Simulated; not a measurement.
# Eu⁺ in [Kr] 4d10 4f7 5s1.5 5p6 6s1 6p0.5: an all-electron calculation

Aim: the levels, the sizes of the orbitals and the parts of the energy of the europium ion Eu+.

The numbers are computed with a radial shooting solver on a logarithmic mesh, Libxc functionals (scalar-relativistic Kohn-Sham, TASK exchange with Perdew-Wang LDA correlation, spin-polarised, spherical densities, finite nucleus; open shells are filled with parallel spins first), except any that are marked as measured or tabulated.

## Step 1: The system

| Quantity | Value |
| --- | --- |
| element | europium (Z = 63) |
| charge | +1 |
| electrons | 62 |
| configuration | [Kr] 4d10 4f7 5s1.5 5p6 6s1 6p0.5 |
| nuclear rms radius | 5.1115 fm |

In the logs a row gives level, spin channel, occupation and eigenvalue; Etot, Ekin, Encl (electron-nucleus), Eh (Hartree) and Exc are energies, all in hartree; err is the last residual, it the number of iterations.

## Step 2: Self-consistent calculation

Input:

```text
Z 63
configuration [Kr] 4d10 4f7 5s1.5 5p6 6s1 6p0.5 5d0 7s0
relativity scalar-relativistic
functional task,pw
spin polarised
nucleus finite rms 5.1115 fm
c 137.035999084
```

Run with:

```console
$ python run_ks.py task.json out
```

This one command runs every case of the session in turn.

Output:

```text
1s      1   1.0000       -1780.47467245
2s      1   1.0000        -293.66481411
2p      1   3.0000        -261.64506217
3s      1   1.0000         -65.24047085
3p      1   3.0000         -55.23766342
3d      1   5.0000         -41.81117322
4s      1   1.0000         -13.48998455
4p      1   3.0000         -10.17959628
4d      1   5.0000          -5.53953976
4f      1   7.0000          -0.53055279
5s      1   1.0000          -2.17046300
5p      1   3.0000          -1.32876001
6s      1   1.0000          -0.38177634
6p      1   0.5000          -0.24115689
5d      1   0.0000          -0.32949258
7s      1   0.0000          -0.06799964
1s      2   1.0000       -1780.47102644
2s      2   1.0000        -293.66313461
2p      2   3.0000        -261.64295353
3s      2   1.0000         -65.11062498
3p      2   3.0000         -55.10669776
3d      2   5.0000         -41.70882203
4s      2   1.0000         -13.19268502
4p      2   3.0000          -9.87832618
4d      2   5.0000          -5.22462215
4f      2   0.0000          -0.22375118
5s      2   0.5000          -1.95848987
5p      2   3.0000          -1.17097781
6s      2   0.0000          -0.23178744
6p      2   0.0000          -0.15331493
5d      2   0.0000          -0.21961651
7s      2   0.0000          -0.08879205
Etot -10841.988084002063
Ekin 11612.836585863504
Encl -26408.763404761565
Eh 4194.534800782523
Exc -240.5960658865268
err 5.5758382775708814e-06
it 17
```

Residual by iteration: 5.7e+00, 3.6e+00, 1.1e+00, 8.1e-02, 6.5e-02, 1.7e-02, 3.1e-03, 4.1e-03, 5.2e-03, 2.8e-03, 3.1e-04, 2.9e-04, 2.0e-05, 2.9e-05, 2.9e-05, 5.6e-06, 5.6e-06.

## Step 3: Orbitals and density

Radial moments (bohr):

```tsv
level	occupation	energy (eV)	<r>	outermost maximum (interpolated)	90 % within	nodes
1s up	1	-48449	0.02233	0.0142	0.0404	0
1s down	1	-48449	0.02233	0.0142	0.0404	0
2s up	1	-7991.0	0.09519	0.0806	0.147	1
2s down	1	-7991.0	0.09519	0.0806	0.147	1
2p up	3	-7119.7	0.08395	0.0651	0.137	0
2p down	3	-7119.7	0.08395	0.0651	0.137	0
3s up	1	-1775.3	0.2498	0.229	0.367	2
3s down	1	-1771.8	0.2495	0.229	0.366	2
3p up	3	-1503.1	0.2483	0.225	0.372	1
3p down	3	-1499.5	0.2479	0.224	0.371	1
3d up	5	-1137.7	0.2262	0.184	0.353	0
3d down	5	-1135.0	0.2258	0.184	0.352	0
4s up	1	-367.08	0.5681	0.528	0.817	3
4s down	1	-358.99	0.5680	0.528	0.816	3
4p up	3	-277.00	0.6015	0.552	0.876	2
4p down	3	-268.80	0.6012	0.551	0.875	2
4d up	5	-150.74	0.6566	0.575	0.988	1
4d down	5	-142.17	0.6564	0.574	0.988	1
5s up	1	-59.061	1.362	1.23	1.96	4
5s down	0.5	-53.293	1.412	1.26	2.04	4
5p up	3	-36.157	1.571	1.38	2.29	3
5p down	3	-31.864	1.637	1.43	2.39	3
4f up	7	-14.437	0.9084	0.593	1.56	0
6s up	1	-10.389	3.868	3.46	5.54	5
5d up	0	-8.966	2.582	1.85	4.19	2
6p up	0.5	-6.562	4.471	4.03	6.34	4
4f down	0	-6.089	0.9986	0.595	1.78	0
```

The radial density on a logarithmic grid:

```tsv
r (bohr)	4πr²ρ (e/bohr)
0.000926	3.404
0.00149	7.336
0.00236	14.97
0.00376	28.59
0.00597	49.26
0.00950	72.25
0.0152	83.89
0.0242	76.49
0.0385	80.26
0.0613	109.0
0.0975	94.34
0.155	89.72
0.249	79.96
0.395	40.08
0.629	42.97
1.000	15.40
1.59	7.353
2.55	1.391
4.05	0.5007
6.45	0.08639
```

Electron localisation function: r (bohr), ELF and a bar.

```
 0.000796  1.00 ##############################
  0.00127  1.00 ##############################
  0.00201  1.00 ##############################
  0.00323  1.00 ##############################
  0.00513  1.00 ##############################
  0.00816  0.99 ##############################
   0.0130  0.96 #############################
   0.0206  0.69 #####################
   0.0331  0.33 ##########
   0.0526  0.64 ###################
   0.0837  0.67 ####################
    0.133  0.35 ###########
    0.212  0.74 ######################
    0.337  0.25 #######
    0.540  0.72 #####################
    0.859  0.43 #############
     1.37  0.53 ################
     2.17  0.37 ###########
     3.45  0.38 ############
     5.54  0.72 ######################
```

Radial Coulomb (F) and exchange (G) integrals, eV:

```tsv
integral	shells	value
F0	6p, 6p	5.487
F2	6p, 6p	3.091
F0	6p, 6s	5.845
G1	6p, 6s	3.904
F0	6p, 4f	7.091
F2	6p, 4f	0.861
G2	6p, 4f	0.224
G4	6p, 4f	0.200
F0	6p, 5p	6.850
F2	6p, 5p	1.521
```

X-ray form factor f at sin θ/λ (1/Å): 0.05: 60.87, 0.15: 55.04, 0.25: 48.41, 0.4: 39.45, 0.6: 30.89, 1: 20.55, 1.5: 14.98.

## Step 4: What came out

```
                        quantity                   value
                    total energy     -10841.9881 hartree
exchange-correlation share of it                  2.22 %
                            −T/E                  1.0711
          highest occupied level        6p up, -6.562 eV
    most extended occupied level  6p up, <r> = 4.47 bohr
 radius at density 0.001 e/bohr³               4.95 bohr
    maxima of the radial density                       4
```

**Reading.** The radial density shows 4 maxima for 6 occupied principal shells; where shells overlap, one shows as a shoulder or not at all. Relativity lifts −T/E to 1.071. This is not the tabulated ground configuration, so its levels and sizes aren't those of the ground state, and no measured value stands beside it.

Timing: the run behind this took 0.41 s (wall time) on one thread (processor not recorded).
